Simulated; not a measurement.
# TeMoS: the cost of one run

Method: DFT PBE+D3(BJ), scalar-relativistic, plane waves, PAW.

2 further runs of the same task are left out: 2 set aside as unsound or not needed.

### 1 The starting structure

The structure is trigonal, space group P3m1 (No. 156). The conventional cell has a = 3.558 Å, b = 3.558 Å, c = 32.000 Å, α = 90.00°, β = 90.00°, γ = 120.00°. Around Mo (site symmetry 3m) lie 3 S at 2.65 Å and 3 Te at 2.65 Å. S (site symmetry 3m) is surrounded by 3 Mo at 2.65 Å. Te (site symmetry 3m) has 3 Mo at 2.65 Å as nearest neighbours.

Structure file:

```
Mo S Te
1.0
     3.55815    0.00000    0.00000
    -1.77907    3.08145    0.00000
     0.00000    0.00000   32.00000
Mo S Te
1 1 1
Direct
  0.00000 0.00000 0.50000
  0.33333 0.66667 0.55219
  0.33333 0.66667 0.44781
```

### 6 Setting up the map

Atoms count from 1 in the order of the input.

The upper layer of a bilayer is slid over the lower one; relaxed at each slide: nothing; the origin of the map has Te6 above S2; the distance between the facing planes is held at 3.64 Å.

First coordinate, slide of the upper layer along the first cell vector, from Te6 above S2: 6 values from 0.000 to 0.833, periodic. Second coordinate, slide of the upper layer along the second cell vector, from Te6 above S2: 6 values from 0.000 to 0.833, periodic.

Nothing else is relaxed. Points are written as (first, second).

The two vectors of the plane (Å): (3.327, 0.000, 0.000); (-1.664, 2.881, 0.000).

(The set-up runs are not shown.)

### 7 Point (0/6, 0/6) of the map's two axes

File input.yaml:

```yaml
crystal:
  lattice:
    - [3.3271964185, 0.0, 0.0]
    - [-1.6635982092, 2.8814366218, 0.0]
    - [0.0, 0.0, 24.2792223025]
  atoms:
    - { symbol: Mo, position: [0.0, 0.0, 0.26404297] }
    - { symbol: S, position: [0.3333333333, 0.6666666667, 0.324953207] }
    - { symbol: Te, position: [0.3333333333, 0.6666666667, 0.1853436632] }
    - { symbol: Mo, position: [0.6666666667, 1.3333333333, 0.5535749436] }
    - { symbol: S, position: [0.3333333333, 0.6666666667, 0.6144851806] }
    - { symbol: Te, position: [0.3333333333, 0.6666666667, 0.4748756368] }
basis:
  ecutwfc: 420
kpoints:
  mp_grid: { grid: [9, 9, 1] }
hamiltonian:
  xc: pbe
  dispersion: d3bj
scf:
  occupations: { method: gaussian, width: 0.05 }
output:
  forces: true
  eigenvalues: true
efield:
  axis: 3
  dipole_correction: true
  ramp_width: 0.04
```

The run is started by

```bash
$ dft run input.yaml --threads 1 --pin off --max-ram 3072MiB --backend cpu --events-out ev --progress --plain --runs-dir out
```

What time and memory should one allow on 1 thread of Arm Neoverse V1, shared host?

About 13 s, with a peak of 0.44 GiB.
